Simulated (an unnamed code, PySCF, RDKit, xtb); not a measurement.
# Isomers of ZnSi2N2H8, a sample narrowed down, part 2 of 3

A sample of isomers of ZnSi2N2H8 is drawn. Aim: find which of them has the lowest free energy at 298.15 K, then its properties. The sample is small against all isomers, and the most stable one of this formula need not be in it. One structure proposed beforehand is put among the starts (marked given), to see whether the search confirms or beats it.

xtb, the unnamed code and PySCF; isolated molecules.

## Step 6: The relaxed candidates

| label | spin | r2SCAN-D4/def2-SVP (kcal/mol) | PBE0-D4/def2-SVP, relaxed (kcal/mol) | time | note |
| --- | --- | --- | --- | --- | --- |
| c251 | singlet | 0.5 | 0.0 | 2 min |  |
| c757d | singlet | 0.0 | 0.0 | 1.9 min | same minimum as c251 |
| c691 | singlet | 50.5 | 43.9 | 56 s |  |

c251: Bond lengths: N2–Si3 1.738 Å, N2–Si4 1.736 Å, N1–Zn5 1.810 Å, N2–Zn5 1.837 Å, N1–H6 1.017 Å, N1–H7 1.017 Å, Si3–H8 1.500 Å, Si3–H9 1.499 Å, Si3–H10 1.500 Å, Si4–H11 1.499 Å, Si4–H12 1.499 Å, Si4–H13 1.501 Å. Some angles: Si3–N2–Si4 123.0°, Si3–N2–Zn5 118.8°, Si4–N2–Zn5 118.2°, N1–Zn5–N2 175.5°, N2–Si3–H8 112.5°, N2–Si3–H9 108.5°, N2–Si3–H10 112.5°, N2–Si4–H11 112.7°, N2–Si4–H12 112.7°, N2–Si4–H13 108.4°.

c757d: Bond lengths: N2–Si3 1.738 Å, N2–Si4 1.737 Å, N1–Zn5 1.810 Å, N2–Zn5 1.837 Å, N1–H6 1.017 Å, N1–H7 1.017 Å, Si3–H8 1.499 Å, Si3–H9 1.499 Å, Si3–H10 1.499 Å, Si4–H11 1.500 Å, Si4–H12 1.499 Å, Si4–H13 1.499 Å. Some angles: Si3–N2–Si4 123.0°, Si3–N2–Zn5 118.8°, Si4–N2–Zn5 118.2°, N1–Zn5–N2 175.5°, N2–Si3–H8 108.5°, N2–Si3–H9 112.4°, N2–Si3–H10 112.5°, N2–Si4–H11 108.4°, N2–Si4–H12 112.6°, N2–Si4–H13 112.8°.

c691: Bond lengths: N1–N2 1.432 Å, N2–Si4 1.726 Å, N2–Zn5 1.842 Å, Si3–Zn5 2.348 Å, Si3–H6 1.499 Å, Si3–H7 1.499 Å, N1–H8 1.023 Å, Si3–H9 1.499 Å, N1–H10 1.023 Å, Si4–H11 1.505 Å, Si4–H12 1.504 Å, Si4–H13 1.496 Å. Some angles: N1–N2–Si4 121.3°, N1–N2–Zn5 101.3°, Si4–N2–Zn5 137.4°, N2–Zn5–Si3 177.1°, N2–N1–H8 110.6°, N2–N1–H10 110.6°, N2–Si4–H11 112.9°, N2–Si4–H12 112.9°, N2–Si4–H13 107.0°, Zn5–Si3–H6 111.8°.

## Step 7: Are they minima? Harmonic frequencies

The lowest few in one piece go on as finalists. In this search the thermal terms come from GFN2-xTB at its own nearest minimum. The first, c251:

Contents of start.xyz:

```xyz
13
c251
N     -0.299057     1.854508    -2.741361
N     -0.069979    -0.269220     0.211029
Si     0.469149    -1.901575    -0.044452
Si    -0.486595     0.355553     1.776733
Zn    -0.209101     0.854013    -1.235721
H      0.327460     2.652668    -2.807662
H     -1.220055     2.166005    -3.039060
H      1.731936    -2.212074     0.702220
H      0.736599    -2.092081    -1.507245
H     -0.552336    -2.915455     0.376663
H      0.661393     0.312361     2.740261
H     -1.623083    -0.387864     2.412248
H     -0.903462     1.788587     1.620050
```

Started as:

```console
xtb start.xyz --gfn 2 --ohess tight
```

Log, shortened:

```text
[...]
         ::                     SUMMARY                     ::
         :::::::::::::::::::::::::::::::::::::::::::::::::::::
         :: total energy             -13.941931981643 Eh    ::
         :: gradient norm              0.000386810224 Eh/a0 ::
         :: HOMO-LUMO gap              2.869936633808 eV    ::
         ::.................................................::
         :: SCC energy               -14.070412114830 Eh    ::
         :: -> isotropic ES            0.099608416117 Eh    ::
         :: -> anisotropic ES          0.007264660905 Eh    ::
         :: -> anisotropic XC          0.006973753273 Eh    ::
         :: -> dispersion             -0.009903743336 Eh    ::
         :: repulsion energy           0.128480133187 Eh    ::
         :: add. restraining           0.000000000000 Eh    ::
         :: total charge               0.000000000000 e     ::
         :::::::::::::::::::::::::::::::::::::::::::::::::::::
[...]
          | TOTAL ENERGY              -13.941931981645 Eh   |
          | TOTAL ENTHALPY            -13.856509008166 Eh   |
          | TOTAL FREE ENERGY         -13.902521957747 Eh   |
          | GRADIENT NORM               0.000386701162 Eh/α |
[...]
```

## Step 8: Zero-point energy and free-energy terms

As xtb prints them, at 298.15 K, with its own treatment of low modes:

| label | SMILES | spin | lowest mode (cm⁻¹) | zero-point (kcal/mol) | G − E (kcal/mol) |
| --- | --- | --- | --- | --- | --- |
| c251 | [NH2][Zn][N]([SiH3])[SiH3] | singlet | 76i | 47.0 | 24.7 |
| c691 | [NH2][N]([SiH3])[Zn][SiH3] ‡ | singlet | 26 | 48.5 | 25.6 |

‡ marks the bonded skeleton alone, with all bonds drawn single: no Lewis structure was assigned that passes a check against the bond lengths.

c251 keeps an imaginary mode, so the thermal terms were not taken at a true minimum.

## Step 9: Last filter: a higher level

Single points at CCSD(T)/def2-SVP + MP2/def2-TZVPP - MP2/def2-SVP on the refined geometries decide the order.

c251, CCSD(T)/def2-SVP:

Contents of input.yaml:

```yaml
crystal:
  periodic: [false, false, false]
  atoms:
    - {symbol: N, position_ang: [-0.299057, 1.854508, -2.741361]}
    - {symbol: N, position_ang: [-0.069979, -0.269220, 0.211029]}
    - {symbol: Si, position_ang: [0.469149, -1.901575, -0.044452]}
    - {symbol: Si, position_ang: [-0.486595, 0.355553, 1.776733]}
    - {symbol: Zn, position_ang: [-0.209101, 0.854013, -1.235721]}
    - {symbol: H, position_ang: [0.327460, 2.652668, -2.807662]}
    - {symbol: H, position_ang: [-1.220055, 2.166005, -3.039060]}
    - {symbol: H, position_ang: [1.731936, -2.212074, 0.702220]}
    - {symbol: H, position_ang: [0.736599, -2.092081, -1.507245]}
    - {symbol: H, position_ang: [-0.552336, -2.915455, 0.376663]}
    - {symbol: H, position_ang: [0.661393, 0.312361, 2.740261]}
    - {symbol: H, position_ang: [-1.623083, -0.387864, 2.412248]}
    - {symbol: H, position_ang: [-0.903462, 1.788587, 1.620050]}
basis:
  gaussian:
    orbitals: def2-SVP
correlation:
  method: ccsd_t
  frozen_orbitals: {Si: 5, H: 0, "N": 1, Zn: 5}
```

Started as:

```console
dft run input.yaml --threads 2 --pin off --max-ram 6090MiB --events-out events.jsonl --progress --plain --runs-dir runs
```

Log, shortened:

```text
Warning: RAYON_NUM_THREADS=2 ignored (pool sized by the plan → 2); use --threads N
Functional definition: HF
  name "HF"
[...]
1322 factors; integrals over basis functions are off by at most 1.2e-3 eV
[...]
mean field -67178.51311704 eV, -2468.7648218195 hartree, gradient 8.3e-6 eV, S^2 0.000000; 0 other end points of the search recorded, 0 dependent functions left out
17 core orbitals not correlated, not the lowest: weight in the atoms' cores, before any rotation towards them, 1.000 or more for the frozen orbitals, at most 0.000 for the correlated occupied ones
reference -67178.51311704 eV, -2468.7648218195 hartree; 23, 23 occupied and 95, 95 virtual orbitals, 1322 factors
second order -25.06908705 eV of doubles, -0.00000000 eV of singles
cycle   1  -24.82317227 eV  change    2.5e-1 eV  update   1.4e-1
[...]
cycle  10  -25.84998940 eV  change   -4.0e-5 eV  update   3.1e-5
perturbative correction -0.73537985 eV, -0.0270247109 hartree
Total energy: -67205.09848628 eV, -2469.7418161190 hartree
```

Run time: 39 s. Hardware: 2 threads of Arm Neoverse V2, shared host; peak memory 0.96 GiB.

## Step 10: c251 at MP2/def2-TZVPP

input.yaml: that of step 9 with these lines changed.

```diff
@@ -17,6 +17,3 @@
 basis:
-  gaussian:
-    orbitals: def2-SVP
-correlation:
-  method: ccsd_t
-  frozen_orbitals: {Si: 5, H: 0, "N": 1, Zn: 5}
+  gaussian: {orbitals: def2-TZVPP}
+correlation: {method: mp2, frozen_orbitals: {Si: 5, H: 0, "N": 1, Zn: 5}}
```

Started as:

```console
dft run input.yaml --threads 2 --pin off --max-ram 6090MiB --events-out events.jsonl --progress --plain --runs-dir runs
```

Log, shortened:

```text
Warning: RAYON_NUM_THREADS=2 ignored (pool sized by the plan → 2); use --threads N
[... 2 set-up lines as earlier in the session ...]
[...]
1926 factors; integrals over basis functions are off by at most 9.9e-4 eV
[...]
mean field -67194.60922643 eV, -2469.3563429292 hartree, gradient 1.8e-6 eV, S^2 0.000000; 0 other end points of the search recorded, 0 dependent functions left out
17 core orbitals not correlated, not the lowest: weight in the atoms' cores, before any rotation towards them, 1.000 or more for the frozen orbitals, at most 0.000 for the correlated occupied ones
reference -67194.60922643 eV, -2469.3563429292 hartree; 23, 23 occupied and 282, 282 virtual orbitals, 1926 factors
second order -41.58016354 eV of doubles, -0.00000000 eV of singles
Total energy: -67236.18938996 eV, -2470.8843857551 hartree
```

It took 13 s on 2 threads of Arm Neoverse V2, shared host; peak memory 1 GiB.

## Step 11: c691 at CCSD(T)/def2-SVP

Contents of input.yaml:

```yaml
crystal:
  periodic: [false, false, false]
  atoms:
    - symbol: "N"
      position_ang: [0.534801, -1.751762, 0.433486]
    - symbol: N
      position_ang: [0.070487, -0.450129, 0.809296]
    - symbol: Si
      position_ang: [-0.164286, 1.330375, -2.975075]
    - symbol: Si
      position_ang: [-0.211161, -0.041852, 2.462174]
    - symbol: Zn
      position_ang: [-0.049545, 0.377159, -0.831920]
    - symbol: H
      position_ang: [1.197402, 1.550507, -3.560965]
    - symbol: H
      position_ang: [-0.852333, 2.661613, -2.947522]
    - symbol: H
      position_ang: [1.428378, -1.959937, 0.885391]
    - symbol: H
      position_ang: [-0.923095, 0.462052, -3.932192]
    - symbol: H
      position_ang: [-0.123032, -2.471502, 0.742155]
    - symbol: H
      position_ang: [1.023096, -0.164542, 3.313750]
    - symbol: H
      position_ang: [-1.245725, -0.919241, 3.112824]
    - symbol: H
      position_ang: [-0.684968, 1.377279, 2.488597]
basis:
  gaussian:
    orbitals: def2-SVP
correlation:
  method: ccsd_t
  frozen_orbitals: {Si: 5, H: 0, "N": 1, Zn: 5}
magnetization:
  spin_polarized: false
  initial_magnetization: 0
```

Started as:

```console
dft run input.yaml --threads 2 --pin off --max-ram 6090MiB --events-out events.jsonl --progress --plain --runs-dir runs
```

Log, shortened:

```text
Warning: RAYON_NUM_THREADS=2 ignored (pool sized by the plan → 2); use --threads N
[... 2 set-up lines as earlier in the session ...]
[...]
1328 factors; integrals over basis functions are off by at most 1.2e-3 eV
[...]
mean field -67176.31981160 eV, -2468.6842193312 hartree, gradient 1.4e-6 eV, S^2 0.000000; 0 other end points of the search recorded, 0 dependent functions left out
17 core orbitals not correlated, not the lowest: weight in the atoms' cores, before any rotation towards them, 1.000 or more for the frozen orbitals, at most 0.000 for the correlated occupied ones
reference -67176.31981160 eV, -2468.6842193312 hartree; 23, 23 occupied and 95, 95 virtual orbitals, 1328 factors
second order -25.03467854 eV of doubles, -0.00000000 eV of singles
cycle   1  -24.92406671 eV  change    1.1e-1 eV  update   1.4e-1
[...]
cycle  10  -25.97040532 eV  change   -3.9e-5 eV  update   2.1e-5
perturbative correction -0.75911237 eV, -0.0278968650 hartree
Total energy: -67203.04932929 eV, -2469.6665109884 hartree
```

Run time: 39 s. Hardware: 2 threads of Arm Neoverse V2, shared host; peak memory 0.96 GiB.

## Step 12: The ranking

Energies in kcal/mol from c251; G adds the thermal terms to the CCSD(T)/def2-SVP + MP2/def2-TZVPP - MP2/def2-SVP energy. The columns left of the relaxed level are at the tight-binding geometries.

| label | SMILES | spin | GFN2-xTB | HF/STO-3G | r2SCAN-D4/def2-SVP | PBE0-D4/def2-SVP | HF/def2-SVP | MP2/def2-SVP | CCSD(T)/def2-SVP + MP2/def2-TZVPP - MP2/def2-SVP | G | share at equilibrium | T1 |
| --- | --- | --- | --- | --- | --- | --- | --- | --- | --- | --- | --- | --- |
| c251 | [NH2][Zn][N]([SiH3])[SiH3] | singlet | 0.0 | 0.0 | 0.0 | 0.0 | 0.0 | 0.0 | 0.0 | 0.0 | 100.0 % | 0.013 |
| c691 | [NH2][N]([SiH3])[Zn][SiH3] ‡ | singlet | 23.4 | 50.0 | 50.0 | 43.9 | 50.6 | 51.4 | 56.9 | 57.8 | < 0.1 % | 0.013 |

‡ marks the bonded skeleton alone, with all bonds drawn single: no Lewis structure was assigned that passes a check against the bond lengths.

Lowest found: c251, `[NH2][Zn][N]([SiH3])[SiH3]`, a singlet. Bond lengths: N2–Si3 1.738 Å, N2–Si4 1.736 Å, N1–Zn5 1.810 Å, N2–Zn5 1.837 Å, N1–H6 1.017 Å, N1–H7 1.017 Å, Si3–H8 1.500 Å, Si3–H9 1.499 Å, Si3–H10 1.500 Å, Si4–H11 1.499 Å, Si4–H12 1.499 Å, Si4–H13 1.501 Å. Some angles: Si3–N2–Si4 123.0°, Si3–N2–Zn5 118.8°, Si4–N2–Zn5 118.2°, N1–Zn5–N2 175.5°, N2–Si3–H8 112.5°, N2–Si3–H9 108.5°, N2–Si3–H10 112.5°, N2–Si4–H11 112.7°, N2–Si4–H12 112.7°, N2–Si4–H13 108.4°.

```xyz
13

N    -0.2991    1.8545   -2.7414
N    -0.0700   -0.2692    0.2110
Si    0.4691   -1.9016   -0.0445
Si   -0.4866    0.3556    1.7767
Zn   -0.2091    0.8540   -1.2357
H     0.3275    2.6527   -2.8077
H    -1.2201    2.1660   -3.0391
H     1.7319   -2.2121    0.7022
H     0.7366   -2.0921   -1.5072
H    -0.5523   -2.9155    0.3767
H     0.6614    0.3124    2.7403
H    -1.6231   -0.3879    2.4122
H    -0.9035    1.7886    1.6200
```

## Step 13: Density, orbitals and dipole (PBE0/def2-SVPD)

Contents of input.yaml:

```yaml
crystal:
  periodic: [false, false, false]
  atoms:
    - {symbol: N, position_ang: [-0.299057, 1.854508, -2.741361]}
    - {symbol: "N", position_ang: [-0.069979, -0.269220, 0.211029]}
    - {symbol: Si, position_ang: [0.469149, -1.901575, -0.044452]}
    - {symbol: Si, position_ang: [-0.486595, 0.355553, 1.776733]}
    - {symbol: Zn, position_ang: [-0.209101, 0.854013, -1.235721]}
    - {symbol: H, position_ang: [0.327460, 2.652668, -2.807662]}
    - {symbol: H, position_ang: [-1.220055, 2.166005, -3.039060]}
    - {symbol: H, position_ang: [1.731936, -2.212074, 0.702220]}
    - {symbol: H, position_ang: [0.736599, -2.092081, -1.507245]}
    - {symbol: H, position_ang: [-0.552336, -2.915455, 0.376663]}
    - {symbol: H, position_ang: [0.661393, 0.312361, 2.740261]}
    - {symbol: H, position_ang: [-1.623083, -0.387864, 2.412248]}
    - {symbol: H, position_ang: [-0.903462, 1.788587, 1.620050]}
basis:
  gaussian:
    orbitals: def2-SVPD
output:
  forces: true
  orbitals: {seedname: orbitals}
hamiltonian:
  xc: {name: PBE0}
```

Started as:

```console
dft run input.yaml --threads 2 --pin off --max-ram 6090MiB --events-out events.jsonl --progress --plain --runs-dir runs
```

Log, shortened:

```text
Warning: RAYON_NUM_THREADS=2 ignored (pool sized by the plan → 2); use --threads N
[... 2 set-up lines as earlier in the session ...]
[...]
1795 factors; integrals over basis functions are off by at most 1.2e-3 eV
[...]
mean field -67256.23850588 eV, -2471.6211771752 hartree, gradient 7.8e-5 eV, S^2 0.000000; 0 other end points of the search recorded, 0 dependent functions left out
[...]
Atom 8 at     0.736599    -2.092081    -1.507245 Å, force    -0.007376     0.014036     0.017029 eV/Å
Atom 9 at    -0.552336    -2.915455     0.376663 Å, force     0.002749     0.034213     0.007988 eV/Å
Atom 10 at     0.661393     0.312361     2.740261 Å, force    -0.001717    -0.016778    -0.029554 eV/Å
Atom 11 at    -1.623083    -0.387864     2.412248 Å, force     0.018273    -0.010780    -0.026838 eV/Å
Atom 12 at    -0.903462     1.788587     1.620050 Å, force     0.008139    -0.023628    -0.006374 eV/Å
Dipole moment:    -0.078046     0.301285    -0.116259 e Å
```

Wall time 7.8 s (2 threads of Arm Neoverse V2, shared host); peak memory 0.61 GiB.

## Step 14: Electronic excitations (TD-CAM-B3LYP/def2-SVPD)

An in-house driver calls PySCF's response routines at TD-CAM-B3LYP/def2-SVPD; it has no typed input.

Log:

```text
coarse grid: 50280 points
cycle   1  E = -2472.1959546151  dE = -2.690e-01  |g| = 8.141e-01  |ddm| = 4.253e+00
cycle   2  E = -2472.1031965361  dE =  9.276e-02  |g| = 1.111e+00  |ddm| = 2.984e+00
cycle   3  E = -2472.3165373820  dE = -2.133e-01  |g| = 4.932e-02  |ddm| = 1.565e+00
cycle   4  E = -2472.3170417883  dE = -5.044e-04  |g| = 3.739e-02  |ddm| = 1.344e-01
cycle   5  E = -2472.3173472442  dE = -3.055e-04  |g| = 1.027e-02  |ddm| = 4.969e-02
cycle   6  E = -2472.3173735470  dE = -2.630e-05  |g| = 1.353e-03  |ddm| = 1.655e-02
cycle   7  E = -2472.3173746711  dE = -1.124e-06  |g| = 6.278e-04  |ddm| = 4.926e-03
final grid: 101856 points
cycle   8  E = -2472.3173457832  dE = -7.628e-08  |g| = 6.324e-04  |ddm| = 2.229e-03
cycle   9  E = -2472.3173457383  dE =  4.494e-08  |g| = 8.167e-04  |ddm| = 1.655e-03
cycle  10  E = -2472.3173458768  dE = -1.385e-07  |g| = 4.134e-05  |ddm| = 8.942e-04
cycle  11  E = -2472.3173458776  dE = -8.199e-10  |g| = 2.057e-05  |ddm| = 8.814e-05
converged SCF energy = -2472.3173458776

Static polarisability (au): isotropic 92.561, principal 76.817 93.920 106.945

Singlet excitations
state   eV       nm        f      main configurations
  1   5.2657    235.5   0.05756   H->L 0.89
  2   5.4426    227.8   0.01104   H-1->L 0.88
  3   6.0472    205.0   0.00315   H->L+1 0.94
  4   6.5161    190.3   0.03368   H-1->L+1 0.90
  5   6.6681    185.9   0.00014   H-1->L+2 0.89
  6   6.8213    181.8   0.02409   H->L+2 0.74, H-2->L 0.12
  7   6.9787    177.7   0.00044   H-1->L+5 0.79, H-1->L+3 0.12
  8   7.0860    175.0   0.06563   H-2->L 0.71, H->L+2 0.11

Triplet excitations (Tamm-Dancoff, eV): 4.7302 5.1165 5.9627
```

The roots found:

| excited state | energy (eV) | strength |
| --- | --- | --- |
| 1 | 5.266 | 0.0576 |
| 2 | 5.443 | 0.0110 |
| 3 | 6.047 | 0.0032 |
| 4 | 6.516 | 0.0337 |
| 5 | 6.668 | 0.0001 |
| 6 | 6.821 | 0.0241 |
| 7 | 6.979 | 0.0004 |
| 8 | 7.086 | 0.0656 |

## Step 15: NMR shieldings (GIAO PBE0/pcSseg-1)

An in-house driver calls PySCF's response routines at GIAO PBE0/pcSseg-1; it has no typed input.

Log:

```text
coarse grid: 50280 points
cycle   1  E = -2471.7273116080  dE = -2.730e-01  |g| = 1.197e+00  |ddm| = 3.409e+00
cycle   2  E = -2471.3787943268  dE =  3.485e-01  |g| = 2.187e+00  |ddm| = 1.714e+00
cycle   3  E = -2471.8882406056  dE = -5.094e-01  |g| = 6.586e-02  |ddm| = 1.120e+00
cycle   4  E = -2471.8882510611  dE = -1.046e-05  |g| = 5.706e-02  |ddm| = 7.877e-02
cycle   5  E = -2471.8888681069  dE = -6.170e-04  |g| = 1.214e-02  |ddm| = 4.193e-02
cycle   6  E = -2471.8888925297  dE = -2.442e-05  |g| = 2.763e-03  |ddm| = 8.600e-03
cycle   7  E = -2471.8888931935  dE = -6.638e-07  |g| = 1.645e-03  |ddm| = 2.964e-03
final grid: 101856 points
cycle   8  E = -2471.8888962546  dE =  1.222e-06  |g| = 3.023e-03  |ddm| = 3.657e-03
cycle   9  E = -2471.8888919886  dE =  4.266e-06  |g| = 5.587e-03  |ddm| = 6.497e-03
cycle  10  E = -2471.8888980392  dE = -6.051e-06  |g| = 1.602e-04  |ddm| = 4.164e-03
cycle  11  E = -2471.8888980444  dE = -5.182e-09  |g| = 2.337e-05  |ddm| = 1.120e-04
cycle  12  E = -2471.8888980445  dE = -7.549e-11  |g| = 8.482e-06  |ddm| = 1.664e-05
converged SCF energy = -2471.8888980445

GIAO shielding tensors (ppm)
atom      isotropic    diamagn.    paramagn.     s11        s22        s33       span
  0 N      293.072     313.135     -20.062    250.594    303.402    325.221     74.626
  1 N      274.937     327.186     -52.249    234.128    288.801    301.883     67.755
  2 Si     401.792     878.742    -476.949    351.023    370.302    484.052    133.029
  3 Si     402.436     878.918    -476.481    350.543    372.300    484.465    133.922
  4 Zn    1568.516    2524.979    -956.463   1138.193   1140.871   2426.484   1288.291
  5 H       32.136      30.083       2.053     23.300     26.616     46.492     23.192
  6 H       32.138      29.928       2.211     23.303     26.612     46.500     23.197
  7 H       26.293      28.376      -2.083     22.802     23.998     32.080      9.278
  8 H       26.369      28.868      -2.498     21.581     25.558     31.969     10.387
  9 H       26.294      28.266      -1.972     22.801     24.000     32.079      9.278
 10 H       26.309      28.515      -2.207     22.836     24.011     32.079      9.243
 11 H       26.308      28.408      -2.100     22.835     24.009     32.080      9.245
 12 H       26.450      29.315      -2.865     21.729     25.617     32.005     10.276
```

Isotropic shieldings (absolute, not shifts):

| atoms | shielding (ppm) |
| --- | --- |
| N1 | 293.1 |
| N2 | 274.9 |
| Si3 | 401.8 |
| Si4 | 402.4 |
| Zn5 | 1568.5 |
| H6 | 32.14 |
| H7 | 32.14 |
| H8 | 26.29 |
| H9 | 26.37 |
| H10 | 26.29 |
| H11 | 26.31 |
| H12 | 26.31 |
| H13 | 26.45 |

(Continued in part 3 of 3.)
